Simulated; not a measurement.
# CH4N (SMILES [CH2]N): U-wB97X/STO-3G

Aim: the electronic atomisation energy of CH4N at U-wB97X/STO-3G, from 4 runs. 

Program for the calculation: unnamed code.

44 further runs of the same task are left out: 1 that didn't finish, 43 set aside as unsound or not needed.

## Step 1: The molecule

CH4N has 6 atoms, charge 0, and is taken as a doublet. As SMILES, `[CH2]N`. The shape is that of a PBE0-D4/def2-TZVP optimisation. This is one conformer, not always the lowest.

Bond lengths: C1–N2 1.386 Å, C1–H3 1.082 Å, C1–H4 1.082 Å, N2–H5 1.008 Å, N2–H6 1.008 Å. Angles: C1–N2–H5 115.5°, C1–N2–H6 115.5°, N2–C1–H3 116.9°, N2–C1–H4 116.8°, H5–N2–H6 111.4°, H3–C1–H4 118.6°.

## Step 2: The energy at U-wB97X/STO-3G

File run.yaml:

```yaml
crystal:
  periodic: [false, false, false]
  atoms:
    - {symbol: C, position_ang: [-0.319900, -0.571400, -0.195400]}
    - {symbol: N, position_ang: [0.368400, 0.544400, 0.254100]}
    - {symbol: H, position_ang: [-1.285500, -0.763000, 0.252600]}
    - {symbol: H, position_ang: [0.275200, -1.412900, -0.523600]}
    - {symbol: H, position_ang: [1.200400, 0.778600, -0.264400]}
    - {symbol: H, position_ang: [-0.196500, 1.360300, 0.430400]}
basis:
  gaussian: {orbitals: STO-3G}
magnetization: {spin_polarized: true, initial_magnetization: 1}
hamiltonian: {xc: {name: wB97X}}
accuracy: high
```

The run is started by

```console
$ dft run run.yaml --threads 1 --pin off --max-ram 2610MiB --events-out events.jsonl --progress --plain --runs-dir runs
```

Output:

```text
Warning: RAYON_NUM_THREADS=1 ignored (pool sized by the plan → 1); use --threads N
Functional definition: wB97X
  name "wB97X"
  parameter omega = 0.3/bohr
  parameter cx = 0.157706
  parameter cx1 = 0.726479
  parameter cx2 = 1.04760
  parameter cx3 = -5.70635
  parameter cx4 = 13.2794
  parameter css1 = -4.33879
  parameter css2 = 18.2308
  parameter css3 = -31.7430
  parameter css4 = 17.2901
  parameter cos1 = 2.37031
  parameter cos2 = -11.3995
  parameter cos3 = 6.58405
  parameter cos4 = -3.78132
  exchange = spin_sum(e_x_unif_sr(omega)*poly(b97_u_x, 1 - cx, cx1, cx2, cx3, cx4)) + cx*exact_x_sr(omega)
      + exact_x_lr(omega)
  correlation = spin_sum(e_c_pw_same_spin*poly(b97_u_same, 1, css1, css2, css3, css4))
      + integral(e_c_pw_opposite_spin*poly(b97_u_opposite, 1, cos1, cos2, cos3, cos4))
231 factors; integrals over basis functions are off by at most 7.9e-9 eV
129 factors; integrals over basis functions are off by at most 5.8e-10 eV
mean field evaluation 1: about -2556.3903 eV, gradient 5.1e0 eV
mean field evaluation 2: about -2556.6126 eV, gradient 1.4e0 eV
mean field evaluation 4: about -2556.6337 eV, gradient 1.9e-1 eV
mean field evaluation 8: about -2556.6053 eV, gradient 2.6e-3 eV
mean field evaluation 16: about -2556.6053 eV, gradient 7.9e-8 eV
mean field -2556.60529061 eV, -93.9535115005 hartree, gradient 9.6e-8 eV, S^2 0.752449; 0 other end points of the search recorded, 0 dependent functions left out
reference -2556.60528907 eV, -93.9535114441 hartree; 9, 8 occupied and 5, 6 virtual orbitals, 231 factors
Total energy: -2556.60528907 eV, -93.9535114441 hartree
```

Run time: 6.6 s. Hardware: 1 thread of Arm Neoverse V1, shared host; peak memory 0.34 GiB.

## Step 3: The C atom

File molecule.yaml:

```yaml
crystal:
  periodic: [false, false, false]
  atoms:
    - symbol: C
      position_ang: [0.000000, 0.000000, 0.000000]
basis:
  gaussian:
    orbitals: STO-3G
total_charge: 0
magnetization:
  spin_polarized: true
  initial_magnetization: 2
accuracy: high
hamiltonian:
  xc: {name: wB97X}
```

Run the same way, it converges to -37.34788 Eh (log not shown).

## Step 4: The H atom at the same level

File in.yaml:

```yaml
crystal:
  periodic: [false, false, false]
  atoms:
    - symbol: H
      position_ang: [0.000000, 0.000000, 0.000000]
basis:
  gaussian:
    orbitals: STO-3G
magnetization:
  spin_polarized: true
  initial_magnetization: 1
hamiltonian:
  xc: {name: wB97X}
accuracy: high
```

The run is started by

```console
$ dft run in.yaml --threads 1 --pin off --max-ram 2610MiB --events-out events.jsonl --progress --plain --runs-dir runs
```

Output (excerpt; [...] marks lines left out):

```text
Warning: RAYON_NUM_THREADS=1 ignored (pool sized by the plan → 1); use --threads N
[... 2 set-up lines as earlier in the session ...]
[...]
      + exact_x_lr(omega)
[...]
      + integral(e_c_pw_opposite_spin*poly(b97_u_opposite, 1, cos1, cos2, cos3, cos4))
1 factors; integrals over basis functions are off by at most 4.6e-10 eV
1 factors; integrals over basis functions are off by at most 2.9e-10 eV
[...]
mean field -12.70558344 eV, -0.4669215794 hartree, gradient 0.0e0 eV, S^2 0.750000; 0 other end points of the search recorded, 0 dependent functions left out
reference -12.70558358 eV, -0.4669215842 hartree; 1, 0 occupied and 0, 1 virtual orbitals, 1 factors
Total energy: -12.70558358 eV, -0.4669215842 hartree
```

Wall time 0.28 s (1 thread of Arm Neoverse V1, shared host).

## Step 5: The N atom

File molecule.yaml:

```yaml
crystal:
  periodic: [false, false, false]
  atoms:
    - symbol: N
      position_ang: [0.000000, 0.000000, 0.000000]
basis:
  gaussian: {orbitals: STO-3G}
magnetization: {spin_polarized: true, initial_magnetization: 3}
hamiltonian: {xc: {name: wB97X}}
accuracy: high
```

Run the same way, it converges to -53.89253 Eh (log not shown).

## Step 6: Outcome

Level: U-wB97X/STO-3G.

| quantity | value |
| --- | --- |
| molecule: total energy | -93.95351 Eh |
| molecule: ⟨S²⟩ | 0.752 |
| C atom: total energy | -37.34788 Eh |
| C atom: ⟨S²⟩ | 2.000 |
| H atom: total energy | -0.46692 Eh |
| H atom: ⟨S²⟩ | 0.750 |
| N atom: total energy | -53.89253 Eh |
| N atom: ⟨S²⟩ | 3.750 |
| electronic atomisation energy | 23.005 eV |

In words: Taking the molecule apart into free atoms costs 23.00 eV (531 kcal/mol), before zero-point energy and without spin-orbit coupling. In a minimal basis such a difference can be off by several eV, whatever the method.
